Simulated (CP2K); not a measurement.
# C3H4F4O (2,2,3,3-tetrafluoro-1-propanol) at MNDO

Aim: the energy difference between two shapes of C3H4F4O (2,2,3,3-tetrafluoro-1-propanol) at MNDO, from 2 runs. 

The calculation is run with CP2K 2026.2.

2 further runs of the same task are left out: 1 that didn't finish, 1 set aside as unsound or not needed.

## 1. The system as given

C3H4F4O: 12 atoms, total charge 0, spin state singlet. As SMILES, `OCC(F)(F)C(F)F`. The coordinates come from a GFN2-xTB relaxation. This is one conformer, not always the lowest.

Bond lengths: O1–C2 1.395 Å, C2–C3 1.537 Å, C3–F4 1.350 Å, C3–F5 1.365 Å, C3–C6 1.542 Å, C6–F7 1.348 Å, C6–F8 1.342 Å, O1–H9 0.966 Å, C2–H10 1.098 Å, C2–H11 1.093 Å, C6–H12 1.102 Å. Some angles: O1–C2–C3 110.9°, C2–C3–F4 110.7°, C2–C3–F5 108.9°, C2–C3–C6 112.0°, F4–C3–F5 106.1°, F4–C3–C6 111.0°, F5–C3–C6 107.9°, C3–C6–F7 109.6°, C3–C6–F8 111.5°, F7–C6–F8 107.3°.

## 2. Energy and gradient at MNDO

molecule.pdb

```
HETATM    1 O    MOL A   1       0.217   1.729  -0.681  1.00  0.00           O
HETATM    2 C    MOL A   1       0.954   0.563  -0.476  1.00  0.00           C
HETATM    3 C    MOL A   1       0.241  -0.370   0.516  1.00  0.00           C
HETATM    4 F    MOL A   1       1.012  -1.441   0.802  1.00  0.00           F
HETATM    5 F    MOL A   1       0.062   0.293   1.696  1.00  0.00           F
HETATM    6 C    MOL A   1      -1.146  -0.808   0.003  1.00  0.00           C
HETATM    7 F    MOL A   1      -1.012  -1.436  -1.182  1.00  0.00           F
HETATM    8 F    MOL A   1      -1.732  -1.671   0.848  1.00  0.00           F
HETATM    9 H    MOL A   1       0.209   2.254   0.130  1.00  0.00           H
HETATM   10 H    MOL A   1       1.960   0.763  -0.085  1.00  0.00           H
HETATM   11 H    MOL A   1       1.037   0.056  -1.441  1.00  0.00           H
HETATM   12 H    MOL A   1      -1.802   0.067  -0.130  1.00  0.00           H
END
```

mol.inp

```
&GLOBAL
   PROJECT_NAME mol
   RUN_TYPE ENERGY_FORCE
   PRINT_LEVEL MEDIUM
&END GLOBAL

&FORCE_EVAL
   METHOD Quickstep
   &DFT
      &QS
         METHOD MNDO
         EPS_DEFAULT 1.0E-10
         &SE
            &COULOMB
               CUTOFF [angstrom] 50
               RC_RANGE [angstrom] 0
            &END COULOMB
            &EXCHANGE
               CUTOFF [angstrom] 50
               RC_RANGE [angstrom] 0
            &END EXCHANGE
         &END SE
      &END QS
      &POISSON
         PERIODIC NONE
         POISSON_SOLVER ANALYTIC
      &END POISSON
      &SCF
         SCF_GUESS ATOMIC
         EPS_SCF 1.0E-06
         MAX_SCF 80
         ADDED_MOS 2
         &DIAGONALIZATION
            ALGORITHM STANDARD
         &END DIAGONALIZATION
         &MIXING
            METHOD DIRECT_P_MIXING
            ALPHA 0.4
         &END MIXING
      &END SCF
      &PRINT
         &MOMENTS
            PERIODIC F
            REFERENCE COM
            MAX_MOMENT 1
         &END MOMENTS
         &MO ON
            ENERGIES T
            OCCUPATION_NUMBERS T
            NDIGITS 6
            &EACH
               QS_SCF 0
            &END EACH
            ADD_LAST NUMERIC
         &END MO
         &HIRSHFELD OFF
         &END HIRSHFELD
      &END PRINT
   &END DFT
   &SUBSYS
      &CELL
         ABC 15.8 15.9 15.1
         PERIODIC NONE
      &END CELL
      &TOPOLOGY
         COORD_FILE_NAME molecule.pdb
         COORD_FILE_FORMAT PDB
         CONN_FILE_FORMAT OFF
         &CENTER_COORDINATES
         &END CENTER_COORDINATES
      &END TOPOLOGY
   &END SUBSYS
   &PRINT
      &FORCES ON
      &END FORCES
   &END PRINT
&END FORCE_EVAL
```

Command:

```sh
$ OMP_NUM_THREADS=1 cp2k.psmp mol.inp > mol.out
```

The program printed:

```text
CP2K| version string:                                       CP2K version 2026.2
[...]
 GLOBAL| Method name                                                        CP2K
[...]
 GLOBAL| Run type                                                   ENERGY_FORCE
[...]
                             - Atoms:                                         12
[...]
                             - Spherical basis functions:                     36
[...]
 Number of electrons:                                                         50
[...]
     1 P_Mix/Diag. 0.40E+00    0.0     0.73478461       -88.3368987356 -8.83E+01
[...]
    15 DIIS/Diag.  0.28E-06    0.0     0.00000072       -98.5291915760 -3.90E-11
  *** SCF run converged in    15 steps ***
  Core-core repulsion energy [eV]:                           6180.70719895839375
  Core Hamiltonian energy [eV]:                             -4482.29643374711031
  Two-electron integral energy [eV]:                        -8759.05283652521939
  Electronic energy [eV]:                                   -8861.82285200972001
  Total energy [eV]:                                        -2681.11565305132581
  Atomic reference energy [eV]:                              2670.85876501579514
  Heat of formation [kcal/mol]:                              -236.52947588997858
[...]
 SE_DIPOLE| Moment [Debye]         -0.63203114      -2.48882660       0.51849207
 SE_DIPOLE| Derivative [a.u.]       0.00000000       0.00000000       0.00000000
 ENERGY| Total FORCE_EVAL ( QS ) energy [hartree]            -98.529191576024544
 FORCES| Atomic forces [hartree/bohr]
 FORCES|   Atom     x               y               z               |f|
 FORCES|      1  5.79185470E-03  1.16642312E-02  1.79327545E-02   2.21626613E-02
 FORCES|      2  3.91479861E-03  3.45405665E-02 -2.17853851E-02   4.10241317E-02
 FORCES|      3  2.41385118E-02  1.25200266E-03  5.01142739E-02   5.56387968E-02
 FORCES|      4  8.14810073E-03 -9.11399061E-03  6.90738759E-03   1.40416656E-02
 FORCES|      5  3.08333182E-03 -4.58060513E-03  1.10363619E-02   1.23405900E-02
 FORCES|      6 -3.69347742E-02 -2.39820831E-02 -2.00232091E-02   4.83760970E-02
 FORCES|      7 -7.04399915E-03 -1.48558941E-02 -1.28062785E-02   2.08402563E-02
 FORCES|      8 -1.09206187E-02 -1.53379733E-02  8.18580837E-03   2.05309717E-02
 FORCES|      9 -5.61954132E-04 -9.84806658E-04 -1.92254635E-02   1.92588703E-02
 FORCES|     10  1.90560873E-02  6.39435632E-03  1.69388939E-03   2.01715522E-02
 FORCES|     11  7.71957744E-03 -6.12427545E-03 -2.00453030E-02   2.23363560E-02
 FORCES|     12 -1.63909163E-02  2.11284718E-02 -1.98483648E-03   2.68144371E-02
 FORCES| Sum     1.45022883E-15  6.43582410E-15  1.67921232E-15
[...]
```

Run time: 0.46 s. Hardware: 1 thread of Arm Neoverse N1, shared host; peak memory 0.14 GiB.

## 3. The distorted shape at the same level

molecule.pdb

```
HETATM    1 O    MOL A   1       0.202   1.754  -0.698  1.00  0.00           O
HETATM    2 C    MOL A   1       0.911   0.573  -0.496  1.00  0.00           C
HETATM    3 C    MOL A   1       0.258  -0.362   0.545  1.00  0.00           C
HETATM    4 F    MOL A   1       0.977  -1.468   0.799  1.00  0.00           F
HETATM    5 F    MOL A   1       0.095   0.250   1.662  1.00  0.00           F
HETATM    6 C    MOL A   1      -1.161  -0.826  -0.006  1.00  0.00           C
HETATM    7 F    MOL A   1      -1.001  -1.449  -1.194  1.00  0.00           F
HETATM    8 F    MOL A   1      -1.771  -1.659   0.855  1.00  0.00           F
HETATM    9 H    MOL A   1       0.229   2.241   0.150  1.00  0.00           H
HETATM   10 H    MOL A   1       1.934   0.769  -0.076  1.00  0.00           H
HETATM   11 H    MOL A   1       1.028   0.051  -1.467  1.00  0.00           H
HETATM   12 H    MOL A   1      -1.822   0.082  -0.120  1.00  0.00           H
END
```

calc.inp

```
&GLOBAL
    PROJECT_NAME calc
    RUN_TYPE ENERGY_FORCE
    PRINT_LEVEL MEDIUM
&END
&FORCE_EVAL
    METHOD QS
    &DFT
        CHARGE 0
        MULTIPLICITY 1
        ! Quickstep
        &QS
            METHOD MNDO
            EPS_DEFAULT 1.0E-10
            &SE
                &COULOMB
                    CUTOFF [angstrom] 50
                    RC_RANGE [angstrom] 0
                &END
                &EXCHANGE
                    CUTOFF [angstrom] 50
                    RC_RANGE [angstrom] 0
                &END
            &END
        &END
        ! no periodic images
        &POISSON
            PERIODIC NONE
            POISSON_SOLVER ANALYTIC
        &END
        ! self-consistent field
        &SCF
            SCF_GUESS ATOMIC
            EPS_SCF 1.0E-06
            MAX_SCF 80
            ADDED_MOS 2
            &DIAGONALIZATION
                ALGORITHM STANDARD
            &END
            &MIXING
                METHOD DIRECT_P_MIXING
                ALPHA 0.4
            &END
        &END
        &PRINT
            &MOMENTS
                PERIODIC F
                REFERENCE COM
                MAX_MOMENT 1
            &END
            &MO ON
                ENERGIES T
                OCCUPATION_NUMBERS T
                NDIGITS 6
                &EACH
                    QS_SCF 0
                &END
                ADD_LAST NUMERIC
            &END
            &HIRSHFELD OFF
            &END
        &END
    &END
    &SUBSYS
        &CELL
            ABC [angstrom] 15.8 15.9 15.1
            PERIODIC NONE
        &END
        &TOPOLOGY
            COORD_FILE_NAME molecule.pdb
            COORD_FILE_FORMAT PDB
            CONN_FILE_FORMAT OFF
            &CENTER_COORDINATES
            &END
        &END
    &END
    &PRINT
        &FORCES ON
        &END
    &END
&END
```

Command:

```sh
$ OMP_NUM_THREADS=1 cp2k.psmp -i calc.inp > calc.out 2>&1
```

The program printed:

```text
CP2K| version string:                                       CP2K version 2026.2
[...]
 GLOBAL| Method name                                                        CP2K
[...]
 GLOBAL| Run type                                                   ENERGY_FORCE
[...]
                             - Atoms:                                         12
[...]
                             - Spherical basis functions:                     36
[...]
 Number of electrons:                                                         50
[...]
     1 P_Mix/Diag. 0.40E+00    0.0     0.74690355       -88.3056402606 -8.83E+01
[...]
    15 DIIS/Diag.  0.30E-06    0.0     0.00000075       -98.5236888404 -4.61E-11
  *** SCF run converged in    15 steps ***
  Core-core repulsion energy [eV]:                           6180.93055565741179
  Core Hamiltonian energy [eV]:                             -4480.37911974442704
  Two-electron integral energy [eV]:                        -8763.03470382478736
  Electronic energy [eV]:                                   -8861.89647165682072
  Total energy [eV]:                                        -2680.96591599940939
  Atomic reference energy [eV]:                              2670.85876501579514
  Heat of formation [kcal/mol]:                              -233.07645716846943
[...]
 SE_DIPOLE| Moment [Debye]         -0.66982493      -2.57817801       0.28915200
 SE_DIPOLE| Derivative [a.u.]       0.00000000       0.00000000       0.00000000
 ENERGY| Total FORCE_EVAL ( QS ) energy [hartree]            -98.523688840378838
 FORCES| Atomic forces [hartree/bohr]
 FORCES|   Atom     x               y               z               |f|
 FORCES|      1  7.25004259E-03  7.92176950E-03  3.36027669E-02   3.52769541E-02
 FORCES|      2  3.27518539E-02  2.46722020E-02 -2.28789863E-02   4.69558250E-02
 FORCES|      3 -5.72130229E-03 -5.16196286E-02 -6.62995965E-02   8.42196880E-02
 FORCES|      4  2.53359031E-02 -1.97884526E-02  4.62508332E-03   3.24789507E-02
 FORCES|      5 -1.26568328E-02  5.45735935E-02  1.15081598E-01   1.27993151E-01
 FORCES|      6 -3.16257984E-02 -1.34917639E-03 -1.40393746E-02   3.46282462E-02
 FORCES|      7 -1.14302836E-02 -9.76559259E-03  2.52305549E-03   1.52441461E-02
 FORCES|      8 -4.44584257E-03 -1.43608292E-02 -1.37273963E-03   1.50958056E-02
 FORCES|      9 -5.19612742E-03 -3.32901941E-05 -3.06371804E-02   3.10747111E-02
 FORCES|     10  6.59984042E-03  5.06183012E-03 -7.84501056E-03   1.14334688E-02
 FORCES|     11  2.91416335E-03  6.67406876E-04 -7.66271202E-03   8.22526203E-03
 FORCES|     12 -3.77561621E-03  4.02016758E-03 -5.09690355E-03   7.50969047E-03
 FORCES| Sum     4.17027524E-15 -4.30211422E-16 -2.05391260E-15
[...]
```

Run time: 0.44 s. Hardware: 1 thread of Arm Neoverse N1, shared host; peak memory 0.14 GiB.

## 4. Summary of results

Level: MNDO.

| quantity | value |
| --- | --- |
| first shape: total energy | -98.52919 Eh |
| first shape: dipole moment | 2.62 D |
| first shape: HOMO energy | -12.31 eV |
| first shape: LUMO energy | 1.32 eV |
| first shape: HOMO–LUMO gap | 13.63 eV |
| first shape: heat of formation at this unrelaxed shape | -236.5 kcal/mol |
| first shape: largest force on an atom | 2.861 eV/Å |
| distorted shape: total energy | -98.52369 Eh |
| distorted shape: dipole moment | 2.68 D |
| distorted shape: HOMO energy | -12.08 eV |
| distorted shape: LUMO energy | 1.13 eV |
| distorted shape: HOMO–LUMO gap | 13.21 eV |
| distorted shape: heat of formation at this unrelaxed shape | -233.1 kcal/mol |
| distorted shape: largest force on an atom | 6.582 eV/Å |
| energy change with the atoms displaced | 0.150 eV |

With the atoms displaced the energy rises by 0.15 eV (3.5 kcal/mol). The first shape isn't relaxed at this level, so the change isn't measured from a minimum. The largest force (first shape) is 2.86 eV/Å: the shape isn't a stationary point for this species at this level.
